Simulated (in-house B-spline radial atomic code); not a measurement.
# C²⁺: binding energies from hole states

Wanted: ΔSCF binding energies of C²⁺.

Method: Dirac-Coulomb PBE, spherical fractional occupations, Fermi nucleus, basis-set limit. Code: in-house B-spline radial atomic code version 1.

**1. Starting point**

* element: carbon (Z = 6)
* charge: +2
* electrons: 4
* configuration: [He] 2s2
* Hamiltonian: Dirac-Coulomb
* nucleus: Fermi, rms radius 2.470 fm

The outer shells:

[He] 2s2
```
[He] core
2s [↑↓]
```

**2. The parent ion**

The run's settings:

```ini
Z = 6
electrons = 4.0
configuration = [He] 2s2
hamiltonian = dirac
method = pbe,pbe
spin_polarised = False
nucleus = fermi
rms_radius = 2.4702
mass_number = 12
atomic_mass = 12.0
speed_of_light = 137.035999084
```

Main fields of the result record, rounded:

```text
{
  "status": "converged",
  "scf [iteration, energy, orbital gradient]": [
    [1, -36.1462398175, 0.178],
    [2, -36.4708521187, 0.022],
    [3, -36.4766451775, 0.00955],
    [4, -36.4777097137, 0.00413],
    [5, -36.4779422343, 0.000564],
    [6, -36.4779474872, 9.43e-06],
    [7, -36.4779474879, 4.69e-07],
    [8, -36.4779474879, 8.76e-09]
  ],
  "energy [hartree]": {"total": -36.4779474879, "kinetic": 36.4268504777, "nuclear": -80.5845277263, "coulomb": 12.0430931928, "xc": -4.3633634321},
  "breit [hartree]": {"gaunt": 0.002715703, "retardation": -2.870535e-05, "frequency_dependence": 2.064021e-08},
  "qed [hartree]": {"self_energy": 0.001776526, "uehling": -7.76793e-05, "wichmann_kroll": 2.679689e-08},
  "recoil [hartree]": 0.001667589,
  "total_with_corrections [hartree]": -36.4718940071,
  "orbitals [hartree, bohr; first row names the columns]": [
    ["name", "occ", "eps", "<r>", "<r^2>", "<1/r>", "r_max", "density_at_nucleus", "small_component", "breit_shift", "self_energy", "hyperfine_A/g_I (MHz)"],
    ["1s1/2", 2.0, -11.338547, 0.27011, 0.098778, 5.654, 0.17393, 62.073, 0.0004254, 0.0025329, 0.00082929, 48993.0],
    ["2s1/2", 2.0, -1.4838778, 1.3613, 2.1843, 1.0614, 1.125, 4.2497, 5.9098e-05, 0.00015412, 5.8971e-05, 3352.8]
  ],
  "sum_r [bohr^k]": {"-1": 13.43076, "1": 3.262871, "2": 4.566161},
  "density_at_nucleus [bohr^-3]": 132.6452
}
```

It took 0.58 s on 1 thread, shared host.

**3. The 1s hole**

The settings differ from step 2 so:

```diff
@@ -1,4 +1,4 @@
 Z = 6
-electrons = 4.0
-configuration = [He] 2s2
+electrons = 3.0
+configuration = 1s1 2s2
 hamiltonian = dirac
```

From the record:

```text
{
  "status": "converged",
  "scf [iteration, energy, orbital gradient]": [
    [1, -23.1790940112, 0.244],
    [2, -23.7455515965, 0.0245],
    [3, -23.7482955143, 0.0113],
    [4, -23.7488696645, 0.00528],
    [5, -23.7490197651, 0.000351],
    [6, -23.7490210249, 7.76e-06],
    [7, -23.7490210254, 2.52e-07]
  ],
  "energy [hartree]": {"total": -23.7490210254, "kinetic": 23.7141384, "nuclear": -50.5096477871, "coulomb": 5.55203847964, "xc": -2.50555011797},
  "breit [hartree]": {"gaunt": 0.0009360542, "retardation": -2.291475e-05, "frequency_dependence": 1.904691e-08},
  "qed [hartree]": {"self_energy": 0.001077221, "uehling": -4.69432e-05, "wichmann_kroll": 1.619255e-08},
  "recoil [hartree]": 0.001085686,
  "total_with_corrections [hartree]": -23.745991886,
  "orbitals [hartree, bohr; first row names the columns]": [
    ["name", "occ", "eps", "<r>"],
    ["1s1/2", 1.0, -14.140947, 0.25583],
    ["2s1/2", 2.0, -2.3686073, 1.167]
  ],
  "sum_r [bohr^k]": {"-1": 8.418275, "1": 2.589922, "2": 3.282418},
  "energy_minus_base [hartree]": 12.7289265,
  "energy_minus_base_with_corrections [hartree]": 12.7259021
}
```

It took 0.25 s on 1 thread, shared host.

energy_minus_base is the energy less that of the reference run.

Radial density 4πr²n(r) and radial functions P(r) = rR(r):

```
r (bohr)      4πr²n   1s1/2    2s1/2
  0.0130     0.1441  0.3499   0.1039
  0.0176     0.2496  0.4606   0.1367
  0.0238     0.4232  0.5998   0.1778
  0.0322     0.6992  0.7712   0.2281
  0.0436      1.115  0.9746   0.2872
  0.0591      1.696  1.2031   0.3519
  0.0799      2.402  1.4349   0.4137
   0.108      3.107  1.6383   0.4588
   0.146      3.547  1.7644   0.4647
   0.198      3.404  1.7556   0.4001
   0.268      2.578  1.5705   0.2350
   0.363      1.489  1.2181  -0.0443
   0.491     0.9398  0.7818  -0.4051
   0.665      1.311  0.3901  -0.7613
   0.900      1.897  0.1399  -0.9690
    1.22      1.657  0.0317  -0.9101
    1.65     0.7722  0.0039  -0.6214
    2.23     0.1721  0.0002  -0.2934
    3.02    0.01450  0.0000  -0.0851
    4.08  0.0003505  0.0000  -0.0132
```

On the record's full grid the radial density has clear maxima near r = 0.17, 1.1 bohr.

**4. The 2s hole**

The settings differ from step 3 so:

```diff
@@ -2,3 +2,3 @@
 electrons = 3.0
-configuration = 1s1 2s2
+configuration = 1s2 2s1
 hamiltonian = dirac
```

From the record:

```text
{
  "status": "converged",
  "scf [iteration, energy, orbital gradient]": [
    [1, -34.1794125599, 0.287],
    [2, -34.6999853059, 0.0331],
    [3, -34.7054918857, 0.0147],
    [4, -34.7065857849, 0.0065],
    [5, -34.7068504164, 0.000749],
    [6, -34.7068539931, 4.64e-06],
    [7, -34.7068539931, 6.73e-08]
  ],
  "energy [hartree]": {"total": -34.7068539931, "kinetic": 34.6785496409, "nuclear": -74.8071158846, "coulomb": 9.3289516208, "xc": -3.90723937024},
  "breit [hartree]": {"gaunt": 0.002592362, "retardation": -1.692246e-05, "frequency_dependence": 1.244755e-08},
  "qed [hartree]": {"self_energy": 0.001734187, "uehling": -7.590473e-05, "wichmann_kroll": 2.618483e-08},
  "recoil [hartree]": 0.001586624,
  "total_with_corrections [hartree]": -34.7010336087,
  "orbitals [hartree, bohr; first row names the columns]": [
    ["name", "occ", "eps", "<r>"],
    ["1s1/2", 2.0, -12.196364, 0.26932],
    ["2s1/2", 1.0, -2.0618345, 1.2821]
  ],
  "sum_r [bohr^k]": {"-1": 12.46785, "1": 1.820779, "2": 2.122657},
  "energy_minus_base [hartree]": 1.77109349,
  "energy_minus_base_with_corrections [hartree]": 1.7708604
}
```

It took 0.18 s on 1 thread, shared host.

**5. Binding energies**

| hole | ΔSCF (eV) | with Breit, QED, recoil (eV) | −ε of the parent (eV) | −ε less ΔSCF (eV) |
| --- | --- | --- | --- | --- |
| 1s | 346.37 | 346.29 | 308.54 | -37.83 |
| 2s | 48.194 | 48.188 | 40.378 | -7.82 |

What this shows: With PBE the orbital energies fall short of the binding energies, by 37.8 eV for 1s: an electron's repulsion with itself pushes the levels up, so −ε is no binding energy here. Values are for the free ion, measured from the vacuum level.
